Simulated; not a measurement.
This script for energies of removing a hydrogen of C2H8NSb, SMILES C[N](C)[SbH2] with the Python package of the program (0.2.0) holds a mistake.

The script, `c2h8nsb_bde.py`:
```python
from dataclasses import dataclass

import dft as az


@dataclass
class Settings:
    basis_set: str = 'def2-SVPD'
    functional: str = 'r2SCAN'


settings = Settings()


def single_point(molecule, charge=0, unpaired=0):
    calc = (
        molecule.calculation()
        .basis(gaussian=settings.basis_set)
        .functional(settings.functional)
    )
    if charge:
        calc = calc.charge(charge)
    if unpaired:
        calc = calc.spin('collinear', total=unpaired)
    return calc.report['free_energy_ev']

def without(molecule, index):
    rest = az.Crystal.molecule()
    for i, site in enumerate(molecule.cartesian_sites):
        if i != index:
            rest = rest.atom(site.symbol, site.position_ang)
    return rest

geometry = (
    az.Crystal.molecule()
    .atom('C', (-0.1578, 1.1861, -0.6146))
    .atom('N', (0.2407, -0.1194, -0.273))
    .atom('C', (0.9234, -0.0902, 0.9937))
    .atom('Sb', (-1.373, -1.3421, -0.0732))
    .atom('H', (0.6682, 1.9021, -0.7617))
    .atom('H', (-0.8915, 1.6575, 0.1467))
    .atom('H', (-0.7152, 1.2019, -1.5944))
    .atom('H', (1.3329, -1.1005, 1.2574))
    .atom('H', (1.8628, 0.569, 0.9746))
    .atom('H', (0.3033, 0.2862, 1.8474))
    .atom('H', (-1.6854, -1.4099, -1.7931))
    .atom('H', (-0.4314, -2.7959, -0.0759))
)

whole = single_point(geometry, 0)
hydrogen = single_point(az.Crystal.molecule().atom('H', (0, 0, 0)), 0, 1)
print(f'E(molecule) = {whole:.5f} eV, E(H) = {hydrogen:.5f} eV')
for index in [9, 11]:
    radical = single_point(without(geometry, index), 0, 1)
    print(f'H{index}: homolysis {23.060548 * (radical + hydrogen - whole):.1f} kcal/mol')
```

```console
$ python c2h8nsb_bde.py
Traceback (most recent call last):
  File "c2h8nsb_bde.py", line 50, in <module>
    whole = single_point(geometry, 0)
  File "c2h8nsb_bde.py", line 25, in single_point
    return calc.report['free_energy_ev']
           ^^^^^^^^^^^
AttributeError: 'Calculation' object has no attribute 'report'
```

What is wrong, and how is it mended?

The fault: the calculation is never run. The correction:

```diff
--- before
+++ after
@@ -24,3 +24,3 @@
         calc = calc.spin('collinear', total=unpaired)
-    return calc.report['free_energy_ev']
+    return calc.run(threads=1, backend='cpu').report['free_energy_ev']
```

With that change:

```console
$ python c2h8nsb_bde.py
E(molecule) = -10228.46343 eV, E(H) = -13.58417 eV
H9: homolysis 100.0 kcal/mol
H11: homolysis 65.7 kcal/mol
```

Caveats:
- Total energies depend on the basis set; only differences at equal settings carry meaning.
- The geometry is a force-field or estimated start, not a minimum of this method, and the basis set is short of its limit. All parts are taken at fixed geometry, without zero-point energy.
- def2 sets replace the cores of elements past krypton by effective core potentials.
- The spin-orbit lowering of heavy atoms is left out.
- Run time: 53 s on 1 thread of Arm Neoverse V1, with other jobs on the host, peak memory 0.34 GiB.
